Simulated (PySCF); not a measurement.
# CH8NPSSi: core binding energies at several levels of theory, part 3 of 4

PySCF 2.14.0. Atoms count from 0. Earlier steps stand in the parts before.

## (7) Core-electron binding energies: HF, X2C

The job: settings as JSON, then the geometry in Å.

```
{"job": {"kind": "xps", "xc": "HF"}, "charge": 0, "multiplicity": 1}
C     -1.898084    -0.977732    -0.455391
S     -0.704596    -0.491382    -1.746265
Si     0.752149     0.469170    -0.510980
N      0.018835     1.709780     0.440198
P      1.573417    -1.015088     0.990474
H     -2.855709    -1.177375    -0.953888
H     -2.026694    -0.159727     0.267208
H     -1.565652    -1.885215     0.067327
H      1.775375     0.930169    -1.500213
H      0.311050     1.887918     1.393561
H     -0.378728     2.534668     0.004888
H      2.645404    -0.164013     1.409262
H      2.364959    -1.675041     0.002779
```

Method: delta-SCF UKS HF, pcX-2 on the ionised atom, pcseg-1 elsewhere, spin-free X2C.

The program printed:

```text
ground state, core basis on atom 0 (C), 153 functions
  cycle   1  E = -1126.38834304  |g| = 4.03e-01
  cycle   2  E = -1126.44809261  |g| = 1.53e-01
  cycle   3  E = -1126.45549415  |g| = 4.83e-02
  cycle   4  E = -1126.45661581  |g| = 9.54e-03
  cycle   5  E = -1126.45667024  |g| = 3.26e-03
  cycle   6  E = -1126.45667710  |g| = 1.09e-03
  cycle   7  E = -1126.45667793  |g| = 2.89e-04
  E(ground) = -1126.45667793 Eh
hole in C 1s of atom 0
  cycle   1  E = -1115.19590560  |g| = 1.49e+00
  cycle   2  E = -1115.51968946  |g| = 8.34e-01
  cycle   3  E = -1115.75552434  |g| = 1.17e-01
  cycle   4  E = -1115.76211494  |g| = 2.47e-02
  cycle   5  E = -1115.76291888  |g| = 1.56e-02
  cycle   6  E = -1115.76351067  |g| = 8.20e-03
  cycle   7  E = -1115.76372561  |g| = 3.29e-03
  cycle   8  E = -1115.76376007  |g| = 1.38e-03
  cycle   9  E = -1115.76376531  |g| = 7.38e-04
  cycle  10  E = -1115.76376691  |g| = 4.13e-04
  E(ion) = -1115.76376691 Eh   <S^2> = 0.8013   hole on atom = 1.000   binding energy = 290.969 eV
ground state, core basis on atom 1 (S), 164 functions
  cycle   1  E = -1126.59343546  |g| = 9.87e-02
  cycle   2  E = -1126.59363648  |g| = 9.20e-03
  cycle   3  E = -1126.59364845  |g| = 2.88e-03
  cycle   4  E = -1126.59365064  |g| = 8.73e-04
  cycle   5  E = -1126.59365104  |g| = 2.80e-04
  E(ground) = -1126.59365104 Eh
hole in S 1s of atom 1
  cycle   1  E = -1034.36979205  |g| = 5.05e+00
  cycle   2  E = -1035.40755026  |g| = 1.15e+00
  cycle   3  E = -1035.55363142  |g| = 1.34e-01
  cycle   4  E = -1035.55896078  |g| = 2.76e-02
  cycle   5  E = -1035.55929159  |g| = 6.20e-03
  cycle   6  E = -1035.55932363  |g| = 2.75e-03
  cycle   7  E = -1035.55933416  |g| = 1.34e-03
  cycle   8  E = -1035.55933837  |g| = 6.89e-04
  cycle   9  E = -1035.55933947  |g| = 3.34e-04
  E(ion) = -1035.55933947 Eh   <S^2> = 0.7540   hole on atom = 1.000   binding energy = 2477.170 eV
hole in S 2p of atom 1
  cycle   1  E = -1119.97504262  |g| = 1.49e+00
  cycle   2  E = -1120.34200438  |g| = 5.54e-01
  cycle   3  E = -1120.40602164  |g| = 3.51e-02
  cycle   4  E = -1120.40688976  |g| = 1.62e-02
  cycle   5  E = -1120.40710489  |g| = 7.63e-03
  cycle   6  E = -1120.40720391  |g| = 4.29e-03
  cycle   7  E = -1120.40724997  |g| = 1.97e-03
  cycle   8  E = -1120.40726164  |g| = 8.34e-04
  cycle   9  E = -1120.40726311  |g| = 3.49e-04
  E(ion) = -1120.40726311 Eh   <S^2> = 0.7652   hole on atom = 1.001   binding energy = 168.340 eV
  2p3/2 = 167.929 eV   2p1/2 = 169.113 eV
ground state, core basis on atom 2 (Si), 164 functions
  cycle   1  E = -1126.53057672  |g| = 7.55e-02
  cycle   2  E = -1126.53088597  |g| = 9.42e-03
  cycle   3  E = -1126.53090661  |g| = 3.27e-03
  cycle   4  E = -1126.53091011  |g| = 9.04e-04
  cycle   5  E = -1126.53091066  |g| = 2.71e-04
  E(ground) = -1126.53091066 Eh
hole in Si 1s of atom 2
  cycle   1  E = -1057.55384455  |g| = 4.32e+00
  cycle   2  E = -1058.44441621  |g| = 1.08e+00
  cycle   3  E = -1058.60486314  |g| = 1.72e-01
  cycle   4  E = -1058.61931735  |g| = 4.74e-02
  cycle   5  E = -1058.62073061  |g| = 7.89e-03
  cycle   6  E = -1058.62084449  |g| = 3.41e-03
  cycle   7  E = -1058.62086718  |g| = 1.88e-03
  cycle   8  E = -1058.62087641  |g| = 9.84e-04
  cycle   9  E = -1058.62087967  |g| = 5.71e-04
  cycle  10  E = -1058.62088107  |g| = 2.55e-04
  E(ion) = -1058.62088107 Eh   <S^2> = 0.7556   hole on atom = 1.000   binding energy = 1847.926 eV
hole in Si 2p of atom 2
  cycle   1  E = -1122.27054936  |g| = 1.22e+00
  cycle   2  E = -1122.52831663  |g| = 4.94e-01
  cycle   3  E = -1122.60339302  |g| = 6.79e-02
  cycle   4  E = -1122.60628401  |g| = 2.05e-02
  cycle   5  E = -1122.60669875  |g| = 6.75e-03
  cycle   6  E = -1122.60679213  |g| = 3.28e-03
  cycle   7  E = -1122.60681325  |g| = 1.59e-03
  cycle   8  E = -1122.60681933  |g| = 7.21e-04
  cycle   9  E = -1122.60682063  |g| = 3.20e-04
  E(ion) = -1122.60682063 Eh   <S^2> = 0.7588   hole on atom = 1.002   binding energy = 106.780 eV
  2p3/2 = 106.594 eV   2p1/2 = 107.190 eV
ground state, core basis on atom 3 (N), 153 functions
  cycle   1  E = -1126.47002054  |g| = 2.96e-02
  cycle   2  E = -1126.47010912  |g| = 4.95e-03
  cycle   3  E = -1126.47011507  |g| = 2.64e-03
  cycle   4  E = -1126.47011669  |g| = 4.49e-04
  E(ground) = -1126.47011669 Eh
hole in N 1s of atom 3
  cycle   1  E = -1110.91088615  |g| = 1.84e+00
  cycle   2  E = -1111.33804696  |g| = 9.99e-01
  cycle   3  E = -1111.60242345  |g| = 1.05e-01
  cycle   4  E = -1111.60635098  |g| = 2.08e-02
  cycle   5  E = -1111.60683918  |g| = 1.14e-02
  cycle   6  E = -1111.60703373  |g| = 4.58e-03
  cycle   7  E = -1111.60706726  |g| = 1.46e-03
  cycle   8  E = -1111.60707064  |g| = 3.87e-04
  E(ion) = -1111.60707064 Eh   <S^2> = 0.7751   hole on atom = 1.000   binding energy = 404.444 eV
ground state, core basis on atom 4 (P), 164 functions
  cycle   1  E = -1126.55157839  |g| = 8.52e-02
  cycle   2  E = -1126.55177391  |g| = 1.10e-02
  cycle   3  E = -1126.55179195  |g| = 5.58e-03
  cycle   4  E = -1126.55179885  |g| = 8.34e-04
  cycle   5  E = -1126.55179926  |g| = 2.65e-04
  E(ground) = -1126.55179926 Eh
hole in P 1s of atom 4
  cycle   1  E = -1046.39337180  |g| = 4.68e+00
  cycle   2  E = -1047.38767788  |g| = 1.08e+00
  cycle   3  E = -1047.51054022  |g| = 1.05e-01
  cycle   4  E = -1047.51369175  |g| = 1.89e-02
  cycle   5  E = -1047.51388516  |g| = 5.40e-03
  cycle   6  E = -1047.51392226  |g| = 2.87e-03
  cycle   7  E = -1047.51393727  |g| = 1.70e-03
  cycle   8  E = -1047.51394611  |g| = 8.40e-04
  cycle   9  E = -1047.51394844  |g| = 3.78e-04
  E(ion) = -1047.51394844 Eh   <S^2> = 0.7550   hole on atom = 1.000   binding energy = 2150.729 eV
hole in P 2p of atom 4
  cycle   1  E = -1121.17768012  |g| = 1.34e+00
  cycle   2  E = -1121.50954716  |g| = 4.73e-01
  cycle   3  E = -1121.55334988  |g| = 2.91e-02
  cycle   4  E = -1121.55393321  |g| = 1.14e-02
  cycle   5  E = -1121.55405748  |g| = 5.36e-03
  cycle   6  E = -1121.55410928  |g| = 3.07e-03
  cycle   7  E = -1121.55412466  |g| = 2.49e-03
  cycle   8  E = -1121.55412008  |g| = 1.21e-03
  cycle   9  E = -1121.55412262  |g| = 5.74e-04
  cycle  10  E = -1121.55412363  |g| = 2.38e-04
  E(ion) = -1121.55412363 Eh   <S^2> = 0.7602   hole on atom = 1.002   binding energy = 135.994 eV
  2p3/2 = 135.722 eV   2p1/2 = 136.574 eV
```

It took 41 s on 1 thread of Arm Neoverse V1, shared host; peak memory 0.66 GiB.

The holes in one table. −ε is the ground-state orbital energy:

| hole | stands for | environment | ΔSCF (eV; 2p as the shell's mean) | −ε (eV) | ⟨S²⟩ |
| --- | --- | --- | --- | --- | --- |
| C1s on C0 | C0 | methyl carbon bonded to S | 290.97 | 306.4 | 0.801 |
| S1s on S1 | S1 | sulfur bonded to C, Si | 2477.17 | 2509.5 | 0.754 |
| S2p on S1 | S1 | sulfur bonded to C, Si | 168.32 | 180.1 | 0.765 |
| Si1s on Si2 | Si2 | silicon bonded to N, P, S, H | 1847.93 | 1877.0 | 0.756 |
| Si2p on Si2 | Si2 | silicon bonded to N, P, S, H | 106.79 | 115.9 | 0.759 |
| N1s on N3 | N3 | nitrogen bonded to Si, 2 H | 404.44 | 423.4 | 0.775 |
| P1s on P4 | P4 | phosphorus bonded to Si, 2 H | 2150.73 | 2181.2 | 0.755 |
| P2p on P4 | P4 | phosphorus bonded to Si, 2 H | 136.01 | 146.2 | 0.760 |

With the spin-orbit splitting: S1 2p3/2 167.93, 2p1/2 169.11 eV; Si2 2p3/2 106.59, 2p1/2 107.19 eV; P4 2p3/2 135.72, 2p1/2 136.57 eV. The table gives each 2p level as the mean over the whole 2p shell (two parts 2p3/2, one part 2p1/2), which differs a little from the single hole in the log.

## (8) Core holes by ΔSCF: SCAN, X2C

The job, as its differences from that of step 7:

```diff
@@ -1,2 +1,2 @@
-{"job": {"kind": "xps", "xc": "HF"}, "charge": 0, "multiplicity": 1}
+{"job": {"kind": "xps", "basis": "pcX-1"}, "charge": 0, "multiplicity": 1}
 C     -1.898084    -0.977732    -0.455391
```

Method: delta-SCF UKS SCAN, pcX-1 on the ionised atom, pcseg-1 elsewhere, spin-free X2C.

The program printed:

```text
ground state, core basis on atom 0 (C), 132 functions
  cycle   1  E = -1128.92069906  |g| = 5.20e-01
  cycle   2  E = -1128.83989662  |g| = 7.68e-01
  cycle   3  E = -1128.98661945  |g| = 8.62e-02
  cycle   4  E = -1128.98878606  |g| = 2.79e-02
  cycle   5  E = -1128.98899580  |g| = 1.12e-02
  cycle   6  E = -1128.98903634  |g| = 2.47e-03
  cycle   7  E = -1128.98903759  |g| = 1.07e-03
  cycle   8  E = -1128.98903644  |g| = 2.50e-04
  E(ground) = -1129.06312781 Eh
hole in C 1s of atom 0
  cycle   1  E = -1117.71985471  |g| = 1.50e+00
  cycle   2  E = -1115.73517761  |g| = 2.22e+00
  cycle   3  E = -1117.97605748  |g| = 6.62e-01
  cycle   4  E = -1118.22360596  |g| = 3.32e-01
  cycle   5  E = -1118.28318771  |g| = 1.21e-01
  cycle   6  E = -1118.28936059  |g| = 4.73e-02
  cycle   7  E = -1118.29048063  |g| = 9.73e-03
  cycle   8  E = -1118.29054410  |g| = 3.75e-03
  cycle   9  E = -1118.29055978  |g| = 1.66e-03
  cycle  10  E = -1118.29056428  |g| = 7.34e-04
  cycle  11  E = -1118.29056447  |g| = 3.72e-04
  E(ion) = -1118.36584232 Eh   <S^2> = 0.7750   hole on atom = 1.000   binding energy = 291.088 eV
ground state, core basis on atom 1 (S), 144 functions
  cycle   1  E = -1129.13403105  |g| = 2.63e-01
  cycle   2  E = -1129.13347325  |g| = 6.55e-02
  cycle   3  E = -1129.13245810  |g| = 8.96e-02
  cycle   4  E = -1129.13468109  |g| = 5.12e-03
  cycle   5  E = -1129.13468092  |g| = 3.14e-03
  cycle   6  E = -1129.13468321  |g| = 3.62e-04
  E(ground) = -1129.19356894 Eh
hole in S 1s of atom 1
  cycle   1  E = -1036.91309166  |g| = 5.08e+00
  cycle   2  E = -1035.58757674  |g| = 2.46e+00
  cycle   3  E = -1024.63937464  |g| = 3.03e+00
  cycle   4  E = -1038.10382197  |g| = 2.50e-01
  cycle   5  E = -1038.10652221  |g| = 2.15e-01
  cycle   6  E = -1038.13487211  |g| = 6.50e-02
  cycle   7  E = -1038.13684199  |g| = 1.91e-02
  cycle   8  E = -1038.13700244  |g| = 7.99e-03
  cycle   9  E = -1038.13703099  |g| = 3.43e-03
  cycle  10  E = -1038.13703694  |g| = 4.05e-04
  E(ion) = -1038.18850207 Eh   <S^2> = 0.7514   hole on atom = 1.000   binding energy = 2476.374 eV
hole in S 2p of atom 1
  cycle   1  E = -1122.46989977  |g| = 1.52e+00
  cycle   2  E = -1120.95536819  |g| = 1.70e+00
  cycle   3  E = -1122.47297495  |g| = 7.77e-01
  cycle   4  E = -1122.90560079  |g| = 1.30e-01
  cycle   5  E = -1122.91164025  |g| = 1.10e-01
  cycle   6  E = -1122.91841713  |g| = 2.59e-02
  cycle   7  E = -1122.91876356  |g| = 1.08e-02
  cycle   8  E = -1122.91883680  |g| = 2.86e-03
  cycle   9  E = -1122.91884104  |g| = 1.44e-03
  cycle  10  E = -1122.91884452  |g| = 4.04e-04
  E(ion) = -1122.98511739 Eh   <S^2> = 0.7530   hole on atom = 1.001   binding energy = 168.941 eV
  2p3/2 = 168.700 eV   2p1/2 = 169.942 eV
ground state, core basis on atom 2 (Si), 144 functions
  cycle   1  E = -1129.08743846  |g| = 1.83e-01
  cycle   2  E = -1129.08727427  |g| = 4.63e-02
  cycle   3  E = -1129.08705397  |g| = 4.72e-02
  cycle   4  E = -1129.08776819  |g| = 8.03e-03
  cycle   5  E = -1129.08777998  |g| = 1.85e-03
  cycle   6  E = -1129.08778136  |g| = 2.43e-04
  E(ground) = -1129.11985863 Eh
hole in Si 1s of atom 2
  cycle   1  E = -1060.13232443  |g| = 4.35e+00
  cycle   2  E = -1059.62262295  |g| = 2.38e+00
  cycle   3  E = -1060.15197768  |g| = 1.18e+00
  cycle   4  E = -1061.10269396  |g| = 3.77e-01
  cycle   5  E = -1061.19390284  |g| = 1.17e-01
  cycle   6  E = -1061.19836912  |g| = 7.93e-02
  cycle   7  E = -1061.20167331  |g| = 1.46e-02
  cycle   8  E = -1061.20178131  |g| = 5.53e-03
  cycle   9  E = -1061.20179924  |g| = 1.69e-03
  cycle  10  E = -1061.20180129  |g| = 4.58e-04
  E(ion) = -1061.24351451 Eh   <S^2> = 0.7525   hole on atom = 1.000   binding energy = 1847.009 eV
hole in Si 2p of atom 2
  cycle   1  E = -1124.79329675  |g| = 1.24e+00
  cycle   2  E = -1124.21795857  |g| = 1.41e+00
  cycle   3  E = -1124.97865984  |g| = 4.55e-01
  cycle   4  E = -1125.11800662  |g| = 1.29e-01
  cycle   5  E = -1125.12647758  |g| = 6.66e-02
  cycle   6  E = -1125.12915552  |g| = 1.72e-02
  cycle   7  E = -1125.12929571  |g| = 5.78e-03
  cycle   8  E = -1125.12931249  |g| = 1.72e-03
  cycle   9  E = -1125.12931557  |g| = 3.98e-04
  E(ion) = -1125.17327762 Eh   <S^2> = 0.7518   hole on atom = 1.003   binding energy = 107.392 eV
  2p3/2 = 107.209 eV   2p1/2 = 107.831 eV
ground state, core basis on atom 3 (N), 132 functions
  cycle   1  E = -1128.98885149  |g| = 5.26e-02
  cycle   2  E = -1128.98796853  |g| = 7.98e-02
  cycle   3  E = -1128.98946083  |g| = 6.84e-03
  cycle   4  E = -1128.98946639  |g| = 4.52e-03
  cycle   5  E = -1128.98947187  |g| = 7.72e-04
  cycle   6  E = -1128.98947146  |g| = 1.92e-04
  E(ground) = -1129.06211730 Eh
hole in N 1s of atom 3
  cycle   1  E = -1113.41477525  |g| = 1.86e+00
  cycle   2  E = -1111.69002972  |g| = 2.35e+00
  cycle   3  E = -1113.85455136  |g| = 6.38e-01
  cycle   4  E = -1114.00605133  |g| = 3.92e-01
  cycle   5  E = -1114.10705283  |g| = 1.11e-01
  cycle   6  E = -1114.11371050  |g| = 3.07e-02
  cycle   7  E = -1114.11434601  |g| = 9.52e-03
  cycle   8  E = -1114.11440868  |g| = 2.80e-03
  cycle   9  E = -1114.11441464  |g| = 1.24e-03
  cycle  10  E = -1114.11441478  |g| = 5.63e-04
  cycle  11  E = -1114.11441513  |g| = 1.77e-04
  E(ion) = -1114.18645338 Eh   <S^2> = 0.7640   hole on atom = 1.000   binding energy = 404.787 eV
ground state, core basis on atom 4 (P), 144 functions
  cycle   1  E = -1129.10408058  |g| = 2.15e-01
  cycle   2  E = -1129.10344871  |g| = 6.81e-02
  cycle   3  E = -1129.10270220  |g| = 9.00e-02
  cycle   4  E = -1129.10468882  |g| = 6.83e-03
  cycle   5  E = -1129.10470185  |g| = 3.25e-03
  cycle   6  E = -1129.10470340  |g| = 3.63e-04
  E(ground) = -1129.14849448 Eh
hole in P 1s of atom 4
  cycle   1  E = -1048.94982677  |g| = 4.71e+00
  cycle   2  E = -1046.59550599  |g| = 2.69e+00
  cycle   3  E = -1039.09266129  |g| = 2.82e+00
  cycle   4  E = -1050.03849285  |g| = 3.33e-01
  cycle   5  E = -1050.02702327  |g| = 3.70e-01
  cycle   6  E = -1050.09934506  |g| = 5.50e-02
  cycle   7  E = -1050.10073389  |g| = 2.01e-02
  cycle   8  E = -1050.10094212  |g| = 8.28e-03
  cycle   9  E = -1050.10098209  |g| = 2.41e-03
  cycle  10  E = -1050.10098521  |g| = 9.47e-04
  cycle  11  E = -1050.10098667  |g| = 3.79e-04
  E(ion) = -1050.14660025 Eh   <S^2> = 0.7521   hole on atom = 1.000   binding energy = 2149.751 eV
hole in P 2p of atom 4
  cycle   1  E = -1123.68480608  |g| = 1.38e+00
  cycle   2  E = -1121.97795108  |g| = 1.65e+00
  cycle   3  E = -1123.60469818  |g| = 7.62e-01
  cycle   4  E = -1124.05937921  |g| = 1.31e-01
  cycle   5  E = -1124.06975662  |g| = 9.50e-02
  cycle   6  E = -1124.07445665  |g| = 3.81e-02
  cycle   7  E = -1124.07517802  |g| = 1.08e-02
  cycle   8  E = -1124.07523864  |g| = 3.24e-03
  cycle   9  E = -1124.07524383  |g| = 1.65e-03
  cycle  10  E = -1124.07524567  |g| = 7.31e-04
  cycle  11  E = -1124.07524709  |g| = 3.15e-04
  E(ion) = -1124.13051668 Eh   <S^2> = 0.7536   hole on atom = 1.002   binding energy = 136.546 eV
  2p3/2 = 136.320 eV   2p1/2 = 137.207 eV
```

Wall time 42 s (1 thread of Arm Neoverse V1, shared host); peak memory 0.56 GiB.

The holes in one table. −ε is the ground-state orbital energy:

| hole | stands for | environment | ΔSCF (eV; 2p as the shell's mean) | −ε (eV) | ⟨S²⟩ |
| --- | --- | --- | --- | --- | --- |
| C1s on C0 | C0 | methyl carbon bonded to S | 291.09 | 274.3 | 0.775 |
| S1s on S1 | S1 | sulfur bonded to C, Si | 2476.37 | 2414.5 | 0.751 |
| S2p on S1 | S1 | sulfur bonded to C, Si | 169.11 | 157.7 | 0.753 |
| Si1s on Si2 | Si2 | silicon bonded to N, P, S, H | 1847.01 | 1794.2 | 0.752 |
| Si2p on Si2 | Si2 | silicon bonded to N, P, S, H | 107.42 | 97.0 | 0.752 |
| N1s on N3 | N3 | nitrogen bonded to Si, 2 H | 404.79 | 385.6 | 0.764 |
| P1s on P4 | P4 | phosphorus bonded to Si, 2 H | 2149.75 | 2092.6 | 0.752 |
| P2p on P4 | P4 | phosphorus bonded to Si, 2 H | 136.62 | 125.7 | 0.754 |

With the spin-orbit splitting: S1 2p3/2 168.70, 2p1/2 169.94 eV; Si2 2p3/2 107.21, 2p1/2 107.83 eV; P4 2p3/2 136.32, 2p1/2 137.21 eV. The table gives each 2p level as the mean over the whole 2p shell (two parts 2p3/2, one part 2p1/2), which differs a little from the single hole in the log.

(Part 3 of 4 ends here.)
